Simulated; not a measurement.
# CrPO4F: the cost of one run

Computed with an electronic-structure code (DFT, PBE, plane-wave PAW, default files, scalar-relativistic, as far as a step names no other, unless a step's input says otherwise).

**1. Starting point**

It takes space group P-1 (No. 2, triclinic). The conventional cell has a = 5.152 Å, b = 5.164 Å, c = 7.295 Å, α = 107.21°, β = 109.22°, γ = 96.41°. Around Cr (site symmetry -1) lie 4 O at 1.90 to 1.92 Å and 2 F at 1.95 Å. P (site symmetry 1) is surrounded by 4 O at 1.53 to 1.56 Å. O (site symmetry 1) is surrounded by 1 P at 1.53 Å and 1 Cr at 1.92 Å. Around O (site symmetry 1) lie 1 P at 1.55 Å and 1 Cr at 1.90 Å. O (site symmetry 1) is surrounded by 1 P at 1.54 Å and 1 Cr at 1.92 Å. O (site symmetry 1) has 1 P at 1.56 Å and 1 Cr at 1.90 Å as nearest neighbours. F (site symmetry 1) is surrounded by 2 Cr at 1.95 Å.

Structure file:

```
CELL_PARAMETERS angstrom
5.15174 0.00000 0.00000
-0.57623 5.13205 0.00000
-2.40213 -2.44206 6.44117
ATOMIC_POSITIONS crystal
Cr 0.00000 0.00000 0.00000
Cr 0.00000 0.00000 0.50000
P 0.32785 0.64591 0.76429
P 0.67215 0.35409 0.23571
O 0.63511 0.76545 0.91922
O 0.25818 0.79153 0.60179
O 0.29494 0.33473 0.64990
O 0.86850 0.31637 0.11187
O 0.13150 0.68363 0.88813
O 0.70506 0.66527 0.35010
O 0.74182 0.20847 0.39821
O 0.36489 0.23455 0.08078
F 0.11699 0.94239 0.26478
F 0.88301 0.05761 0.73522
```

**2. First run, atoms as given**

Contents of input.yaml:

```yaml
crystal:
  lattice:
    - [5.151741, 0.0, 0.0]
    - [-0.576231, 5.132053, 0.0]
    - [-2.402135, -2.442059, 6.441169]
  atoms:
    - { symbol: Cr, position: [0.0, 0.0, 0.0] }
    - { symbol: Cr, position: [0.0, 0.0, 0.5] }
    - { symbol: P, position: [0.327849, 0.645913, 0.764291] }
    - { symbol: P, position: [0.672151, 0.354087, 0.235709] }
    - { symbol: O, position: [0.635106, 0.765447, 0.919216] }
    - { symbol: O, position: [0.258178, 0.791527, 0.601787] }
    - { symbol: O, position: [0.294937, 0.334731, 0.649895] }
    - { symbol: O, position: [0.868498, 0.316365, 0.111872] }
    - { symbol: O, position: [0.131502, 0.683635, 0.888128] }
    - { symbol: O, position: [0.705063, 0.665269, 0.350105] }
    - { symbol: O, position: [0.741822, 0.208473, 0.398213] }
    - { symbol: O, position: [0.364894, 0.234553, 0.080784] }
    - { symbol: F, position: [0.116985, 0.942389, 0.26478] }
    - { symbol: F, position: [0.883015, 0.057611, 0.73522] }
kpoints:
  mp_grid: { grid: [5, 5, 4] }
scf:
  occupations: { method: fermi_dirac, width: 0.02 }
hamiltonian:
  xc: pbe
  pseudopotentials: { kind: paw }
output:
  forces: true
  stress: true
  populations: true
  efg:
    quadrupole_moments_barn: { Cr: -0.15, O: -0.02558 }
    contact_densities: true
  write_density: true
  write_potential: true
  elf: true
  volumetric_format: npy
```

On the command line:

```console
$ dft run input.yaml --threads 1 --pin off --max-ram 2560MiB --backend cpu --events-out ev --progress --plain --runs-dir out
```

Q: Estimate wall time and peak memory on 1 thread of Intel Xeon Platinum 8375C at 2.90GHz (Ice Lake), shared host.

About 89 s, with a peak of 0.77 GiB.
